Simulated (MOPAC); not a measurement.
**C7H14O2 (ethyl isovalerate): PM6-DH2**

What is the adiabatic ionisation energy of C7H14O2 (ethyl isovalerate) at PM6-DH2? 

The results are computed with MOPAC 23.2.5.

13 further runs of the same task are left out: 4 that didn't finish, 9 set aside as unsound or not needed.

**1. The structure to begin with**

The species is C7H14O2 (23 atoms), meant as a singlet with charge 0. As SMILES, `CCOC(=O)CC(C)C`. All atoms were displaced at random from a relaxed shape. The run starts from this shape.

Some bond lengths: C1–C2 1.517 Å, C2–O3 1.427 Å, O3–C4 1.336 Å, C4–O5 1.228 Å, C4–C6 1.512 Å, C6–C7 1.543 Å, C7–C8 1.529 Å, C7–C9 1.510 Å, C1–H10 1.087 Å, C1–H11 1.075 Å, C1–H12 1.086 Å, C2–H13 1.090 Å, C2–H14 1.105 Å, C6–H15 1.083 Å, C6–H16 1.105 Å, C7–H17 1.104 Å. Some angles: C1–C2–O3 108.6°, C2–O3–C4 117.7°, O3–C4–O5 123.1°, O3–C4–C6 111.8°, O5–C4–C6 125.1°, C4–C6–C7 109.8°, C6–C7–C8 109.1°, C6–C7–C9 110.5°, C8–C7–C9 111.0°, C1–C2–H13 111.1°.

**2. A structure relaxation at PM6-DH2**

Input file mol.mop:

```
PM6-DH2 MULLIK CYCLES=300 GRADIENTS GNORM=0.05 DISP AUX(PRECISION=9) THREADS=1
C7H14O2 optimise
CCOC(=O)CC(C)C
C     -0.209410 +1    -2.688422 +1    -2.501919 +1
C      0.890572 +1    -1.843119 +1    -1.889183 +1
O      0.446073 +1    -1.369248 +1    -0.618321 +1
C      1.074308 +1    -0.312477 +1    -0.096215 +1
O      2.027325 +1     0.237752 +1    -0.642124 +1
C      0.485528 +1     0.087742 +1     1.237915 +1
C     -0.041252 +1     1.536480 +1     1.164679 +1
C     -0.497778 +1     1.974680 +1     2.556863 +1
C     -1.170916 +1     1.638337 +1     0.168614 +1
H     -1.106876 +1    -2.083063 +1    -2.601723 +1
H      0.093063 +1    -3.073399 +1    -3.458534 +1
H     -0.446670 +1    -3.521044 +1    -1.846132 +1
H      1.136695 +1    -0.995713 +1    -2.529677 +1
H      1.808134 +1    -2.437513 +1    -1.725227 +1
H     -0.325466 +1    -0.584742 +1     1.489649 +1
H      1.285172 +1     0.034078 +1     1.998719 +1
H      0.800340 +1     2.171579 +1     0.837881 +1
H      0.343833 +1     1.916631 +1     3.271934 +1
H     -1.297803 +1     1.341841 +1     2.923561 +1
H     -0.857335 +1     3.027605 +1     2.520903 +1
H     -2.002800 +1     0.963432 +1     0.429726 +1
H     -1.578605 +1     2.640793 +1     0.131492 +1
H     -0.820575 +1     1.379974 +1    -0.837346 +1
```

Command:

```
mopac mol.mop
```

mol.out:

```text
MOPAC v23.2.5
PM6-DH2 CALCULATION RESULTS
[...]
 *  GNORM      - EXIT WHEN GRADIENT NORM DROPS BELOW 0.050
[...]
           Empirical Formula: C7 H14 O2  =    23 atoms
      MOLECULAR POINT GROUP   :   C1
[...]
 CYCLE:     1 TIME:   0.023 TIME LEFT:  2.00D  GRAD.:    97.368 HEAT: -118.0849
[...]
 CYCLE:   237 TIME:   0.008 TIME LEFT:  2.00D  GRAD.:     0.041 HEAT: -123.2268
[...]
     SCF FIELD WAS ACHIEVED
[...]
                              SUM =       -123.22676 KCAL/MOL = FINAL HEAT OF FORMATION
          TOTAL ENERGY            =      -1632.04845 EV
          ELECTRONIC ENERGY       =      -8173.03337 EV
          CORE-CORE REPULSION     =       6540.98492 EV
          COSMO AREA              =        182.38 SQUARE ANGSTROMS
          COSMO VOLUME            =        185.82 CUBIC ANGSTROMS
          GRADIENT NORM           =          0.04136          =       0.00862 PER ATOM
          IONIZATION POTENTIAL    =         10.756407 EV
          HOMO LUMO ENERGIES (EV) =        -10.756  0.913
          NO. OF FILLED LEVELS    =         27
          MOLECULAR WEIGHT        =        130.1864         POINT GROUP:  C1
[...]
              NET ATOMIC CHARGES AND DIPOLE CONTRIBUTIONS
  ATOM NO.   TYPE          CHARGE      No. of ELECS.   s-Pop       p-Pop
    1          C          -0.523481        4.5235     1.08942     3.43406
    2          C           0.050664        3.9493     1.10158     2.84776
    3          O          -0.477387        6.4774     1.84982     4.62757
    4          C           0.651937        3.3481     1.09775     2.25032
    5          O          -0.526130        6.5261     1.85059     4.67554
    6          C          -0.439370        4.4394     1.11183     3.32754
    7          C           0.066045        3.9340     1.07510     2.85885
    8          C          -0.507062        4.5071     1.08909     3.41797
    9          C          -0.509098        4.5091     1.08941     3.41969
   10          H           0.177806        0.8222     0.82219
   11          H           0.162956        0.8370     0.83704
   12          H           0.167867        0.8321     0.83213
[...]
 DIPOLE           X         Y         Z       TOTAL
 POINT-CHG.    -1.420    -0.652     0.985     1.847
 HYBRID        -0.089    -0.083     0.009     0.122
 SUM           -1.509    -0.735     0.994     1.950
[...]
 * JOB ENDED NORMALLY *
[...]
```

It took 2.7 s on 1 thread of AMD EPYC 7R43 (Zen 3), shared host.

The path in brief:

```
step  energy from the first frame kept (eV)  largest force (eV/Å)
   0                                 0.0000                2.6327
  10                                -0.1684                0.1029
  20                                -0.1740                0.0419
  30                                -0.1767                0.0199
  40                                -0.1773                0.0256
  50                                -0.1817                0.0245
  60                                -0.1862                0.1852
  70                                -0.1977                0.1448
  80                                -0.2026                0.0199
  90                                -0.2054                0.0396
 100                                -0.2069                0.0292
 110                                -0.2094                0.0229
 120                                -0.2109                0.0376
 130                                -0.2123                0.0135
 140                                -0.2125                0.0079
 150                                -0.2132                0.0227
 160                                -0.2149                0.0386
 170                                -0.2163                0.0457
 180                                -0.2206                0.0358
 190                                -0.2217                0.0251
 200                                -0.2224                0.0321
 210                                -0.2230                0.0048
 220                                -0.2230                0.0015
 230                                -0.2229                0.0094
 236                                -0.2230                0.0008
```

After the run. Some bond lengths: C1–C2 1.515 Å, C2–O3 1.461 Å, O3–C4 1.378 Å, C4–O5 1.208 Å, C4–C6 1.500 Å, C6–C7 1.547 Å, C7–C8 1.532 Å, C7–C9 1.531 Å, C1–H10 1.101 Å, C1–H11 1.096 Å, C1–H12 1.097 Å, C2–H13 1.105 Å, C2–H14 1.105 Å, C6–H15 1.111 Å, C6–H16 1.111 Å, C7–H17 1.121 Å. Some angles: C1–C2–O3 109.7°, C2–O3–C4 118.3°, O3–C4–O5 121.9°, O3–C4–C6 108.5°, O5–C4–C6 129.6°, C4–C6–C7 110.9°, C6–C7–C8 109.7°, C6–C7–C9 110.7°, C8–C7–C9 111.1°, C1–C2–H13 112.6°.

**3. The doublet cation: a geometry optimisation at PM6-DH2**

Input file input.mop:

```
DOUBLET CYCLES=300 CHARGE=1 DISP GNORM=0.05 PM6-DH2 AUX(PRECISION=6) T=10M THREADS=1
C7H14O2

C -0.034585 1 -1.836485 1 -2.645675 1
C 0.896275 1 -2.334796 1 -1.558920 1
O 0.606221 1 -1.642713 1 -0.305344 1
C 1.079423 1 -0.358251 1 -0.143395 1
O 1.755977 1 0.183797 1 -0.985327 1
C 0.628254 1 0.150301 1 1.193964 1
C -0.128386 1 1.491263 1 1.047623 1
C -0.372628 1 2.098852 1 2.432124 1
C -1.446762 1 1.289336 1 0.294979 1
H 0.197501 1 -0.796139 1 -2.919420 1
H 0.049292 1 -2.442240 1 -3.555074 1
H -1.082291 1 -1.860831 1 -2.320224 1
H 1.961151 1 -2.180466 1 -1.808660 1
H 0.706851 1 -3.384321 1 -1.269618 1
H -0.010876 1 -0.602546 1 1.703576 1
H 1.519283 1 0.281343 1 1.843665 1
H 0.517922 1 2.191301 1 0.456213 1
H 0.566450 1 2.288494 1 2.963270 1
H -0.985086 1 1.445902 1 3.063854 1
H -0.899030 1 3.057442 1 2.353181 1
H -2.107326 1 0.581109 1 0.807348 1
H -1.994472 1 2.232939 1 0.194136 1
H -1.277765 1 0.903616 1 -0.717362 1
```

Command:

```
mopac input.mop
```

input.out:

```text
MOPAC v23.2.5
PM6-DH2 CALCULATION RESULTS
[...]
 *  GNORM      - EXIT WHEN GRADIENT NORM DROPS BELOW 0.050
[...]
           Empirical Formula: C7 H14 O2  =    23 atoms
      MOLECULAR POINT GROUP   :   C1
[...]
 CYCLE:     1 TIME:   0.039 TIME LEFT: 10.00M  GRAD.:   133.181 HEAT:  109.2282
[...]
 CYCLE:   209 TIME:   0.023 TIME LEFT:  9.95M  GRAD.:     0.045 HEAT:  97.85783
[...]
     SCF FIELD WAS ACHIEVED
[...]
                              SUM =         97.85783 KCAL/MOL = FINAL HEAT OF FORMATION
          TOTAL ENERGY            =      -1622.46307 EV
          ELECTRONIC ENERGY       =      -8223.10631 EV
          CORE-CORE REPULSION     =       6600.64324 EV
          COSMO AREA              =        179.86 SQUARE ANGSTROMS
          COSMO VOLUME            =        180.64 CUBIC ANGSTROMS
          GRADIENT NORM           =          0.04530          =       0.00945 PER ATOM
          IONIZATION POTENTIAL    =         15.351739 EV
          ALPHA SOMO LUMO (EV)    =        -15.354 -5.294
          BETA  SOMO LUMO (EV)    =        -15.352 -7.849
          NO. OF ALPHA ELECTRONS  =         27
          NO. OF BETA  ELECTRONS  =         26
          MOLECULAR WEIGHT        =        130.1864         POINT GROUP:  C1
[...]
              NET ATOMIC CHARGES AND DIPOLE CONTRIBUTIONS
  ATOM NO.   TYPE          CHARGE      No. of ELECS.   s-Pop       p-Pop
    1          C          -0.448018        4.4480     1.12167     3.32635
    2          C          -0.014245        4.0142     1.12442     2.88982
    3          O          -0.273848        6.2738     1.84092     4.43293
    4          C           0.545507        3.4545     1.14682     2.30767
    5          O          -0.144768        6.1448     1.89445     4.25032
    6          C          -0.403415        4.4034     1.12243     3.28098
    7          C           0.076230        3.9238     1.08082     2.84295
    8          C          -0.514159        4.5142     1.08896     3.42520
    9          C          -0.529207        4.5292     1.09027     3.43894
   10          H           0.256124        0.7439     0.74388
   11          H           0.236439        0.7636     0.76356
   12          H           0.210415        0.7896     0.78958
[...]
 DIPOLE           X         Y         Z       TOTAL
 POINT-CHG.     1.578    -2.890    -2.967     4.432
 HYBRID         0.246    -0.298    -0.410     0.563
 SUM            1.824    -3.187    -3.377     4.989
[...]
                    (S**2)  =    0.775217
[...]
 * JOB ENDED NORMALLY *
[...]
```

It took 3.3 s on 1 thread of AMD EPYC 7R43 (Zen 3), shared host.

The path in brief:

```
step  energy from the first frame kept (eV)  largest force (eV/Å)
   0                                 0.0000                4.2596
   9                                -0.2701                0.2927
  18                                -0.2789                0.0486
  27                                -0.2833                0.0526
  36                                -0.3286                0.8975
  45                                -0.4276                0.1053
  54                                -0.4480                0.0466
  63                                -0.4627                0.0589
  72                                -0.4662                0.0388
  81                                -0.4698                0.0318
  90                                -0.4806                0.0385
  99                                -0.4868                0.0270
 108                                -0.4878                0.0261
 117                                -0.4884                0.0062
 126                                -0.4887                0.0077
 135                                -0.4892                0.0229
 144                                -0.4903                0.0235
 153                                -0.4914                0.0293
 162                                -0.4927                0.0313
 171                                -0.4928                0.0061
 180                                -0.4930                0.0058
 189                                -0.4930                0.0147
 198                                -0.4931                0.0013
 207                                -0.4931                0.0042
 208                                -0.4931                0.0009
```

After the run. Some bond lengths: C1–C2 1.494 Å, C2–O3 1.485 Å, O3–C4 1.323 Å, C4–O5 1.287 Å, C4–C6 1.488 Å, C6–C7 1.561 Å, C7–C8 1.525 Å, C7–C9 1.526 Å, C1–H10 1.189 Å, C1–H11 1.113 Å, C1–H12 1.101 Å, C2–H13 1.111 Å, C2–H14 1.117 Å, C6–H15 1.120 Å, C6–H16 1.118 Å, C7–H17 1.121 Å. Some angles: C1–C2–O3 111.0°, C2–O3–C4 117.6°, O3–C4–O5 121.6°, O3–C4–C6 116.6°, O5–C4–C6 121.8°, C4–C6–C7 111.8°, C6–C7–C8 108.4°, C6–C7–C9 110.6°, C8–C7–C9 111.6°, C1–C2–H13 115.1°.

**4. What came out**

Level: PM6-DH2.

```
                                                               quantity            value
                                run 1, PM6-DH2: total energy at the end     -59.97667 Eh
                                          run 1, PM6-DH2: dipole moment           1.95 D
                                            run 1, PM6-DH2: HOMO energy        -10.76 eV
                                            run 1, PM6-DH2: LUMO energy          0.91 eV
                                          run 1, PM6-DH2: HOMO–LUMO gap         11.67 eV
                                      run 1, PM6-DH2: dispersion energy     -8.49 kJ/mol
                                      run 1, PM6-DH2: heat of formation  -123.2 kcal/mol
                                doublet cation: total energy at the end     -59.62442 Eh
                             doublet cation: HOMO energy (over α and β)        -15.35 eV
                             doublet cation: LUMO energy (over α and β)         -7.85 eV
                                      doublet cation: dispersion energy     -8.32 kJ/mol
                                      doublet cation: heat of formation    97.9 kcal/mol
                                                   doublet cation: ⟨S²⟩            0.775
adiabatic ionisation energy (to the doublet cation, no zero-point term)         9.587 eV
```

The adiabatic ionisation energy (to the doublet cation, no zero-point term) is 9.59 eV (221 kcal/mol). The optimisation (run 1, PM6-DH2) took 236 steps and changed the energy by -0.223 eV. Mulliken charges (run 1, PM6-DH2) run from -0.67 on C1 to +0.69 on C4. The optimisation (doublet cation) took 208 steps and changed the energy by -0.493 eV.
